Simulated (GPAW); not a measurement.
HPbNO4:

```
H Pb N O
1.0
     3.85707    0.00178   -0.03658
     0.17353    4.33436   -0.01647
     0.75803    0.83873    5.87662
H Pb N O
1 1 1 4
Direct
  0.61511 0.89559 0.19844
  0.64597 0.44651 0.91685
  0.71474 0.23810 0.50058
  0.16958 0.47007 0.77768
  0.62919 0.97045 0.49845
  0.56424 0.92583 0.03849
  0.78022 0.42250 0.31951
```

The cell was built by a generator and needn't be a form met in nature.

| Item | Value |
| --- | --- |
| Program | GPAW 26.7.0 |
| Task | relaxation of cell and atoms |
| Functional | RPBE |
| Potentials or basis | the program's PAW data sets (release 1.2.1) made for this functional |
| Cutoff | 800 eV |
| Basis | pw |
| k mesh | 5 × 5 × 3 |
| Occupations | fermi-dirac, width 0.05 eV |
| Spin | no spin polarisation |

At the start: pressure 2.1 GPa; volume 14.06 Å³/atom.

Q: Where does the relaxation end?

A: Over 59 steps the energy falls by 18.6 meV/atom and the volume is 16.93 Å³/atom (+20.4 %); space group P1 (No. 1, to 0.05 Å).

The path:
| step | energy change (eV) | largest force (eV/Å) | pressure (GPa) | volume (Å³) |
| --- | --- | --- | --- | --- |
| 1 | 0.0000 | 0.3221 | 2.11 | 98.41 |
| 3 | -0.0044 | 0.1186 | 1.45 | 98.63 |
| 5 | -0.0226 | 0.4466 | 0.61 | 100.77 |
| 7 | -0.0348 | 0.1144 | -0.08 | 102.98 |
| 9 | -0.0365 | 0.0929 | -0.11 | 103.17 |
| 11 | -0.0390 | 0.1525 | 0.00 | 103.29 |
| 13 | -0.0424 | 0.1185 | 0.05 | 103.93 |
| 15 | -0.0465 | 0.1430 | -0.01 | 104.81 |
| 17 | -0.0508 | 0.0886 | -0.01 | 105.54 |
| 19 | -0.0532 | 0.1158 | 0.04 | 105.68 |
| 21 | -0.0604 | 0.2654 | 0.04 | 106.47 |
| 23 | -0.0692 | 0.1210 | -0.16 | 108.37 |
| 25 | -0.0730 | 0.1376 | -0.27 | 109.29 |
| 27 | -0.0788 | 0.1172 | -0.24 | 110.36 |
| 29 | -0.0816 | 0.0757 | -0.09 | 110.55 |
| 31 | -0.0836 | 0.1383 | 0.03 | 110.23 |
| 33 | -0.0868 | 0.1008 | -0.02 | 110.35 |
| 35 | -0.0904 | 0.1287 | -0.09 | 111.08 |
| 37 | -0.0960 | 0.1131 | -0.02 | 111.99 |
| 39 | -0.0981 | 0.1193 | 0.13 | 111.99 |
| 41 | -0.1027 | 0.2054 | 0.16 | 112.49 |
| 43 | -0.1132 | 0.2825 | 0.00 | 114.84 |
| 45 | -0.1195 | 0.0875 | -0.06 | 116.53 |
| 47 | -0.1202 | 0.0982 | -0.03 | 116.18 |
| 49 | -0.1231 | 0.1127 | 0.03 | 116.12 |
| 51 | -0.1263 | 0.0864 | 0.00 | 117.33 |
| 53 | -0.1285 | 0.0683 | -0.03 | 118.44 |
| 55 | -0.1309 | 0.0267 | -0.07 | 119.41 |
| 57 | -0.1307 | 0.0211 | -0.03 | 118.94 |
| 59 | -0.1303 | 0.0207 | -0.02 | 118.52 |

Final structure:
```yaml
crystal:
  lattice:
    - [3.64095, -0.07718, -0.08716]
    - [0.08165, 4.48872, -0.05282]
    - [0.64045, 0.80026, 7.22436]
  atoms:
    - { symbol: H, position: [0.57760, 0.89491, 0.19093] }
    - { symbol: Pb, position: [0.66321, 0.42101, 0.98351] }
    - { symbol: N, position: [0.72398, 0.24933, 0.44680] }
    - { symbol: O, position: [0.18060, 0.44393, 0.83443] }
    - { symbol: O, position: [0.53859, 0.02580, 0.43916] }
    - { symbol: O, position: [0.60056, 0.90984, 0.05513] }
    - { symbol: O, position: [0.82795, 0.42243, 0.30256] }
```

Caveat: the real-space grid changes only in steps as the cell moves; the volume moved by over 15 % at a fixed basis, so the end points are rough.

Time and hardware: the RPBE cell relaxation behind this (7 atoms in its input) took 30 min of wall time on 8 MPI ranks of Intel Xeon Platinum 8488C (Sapphire Rapids). The host was shared with other jobs.
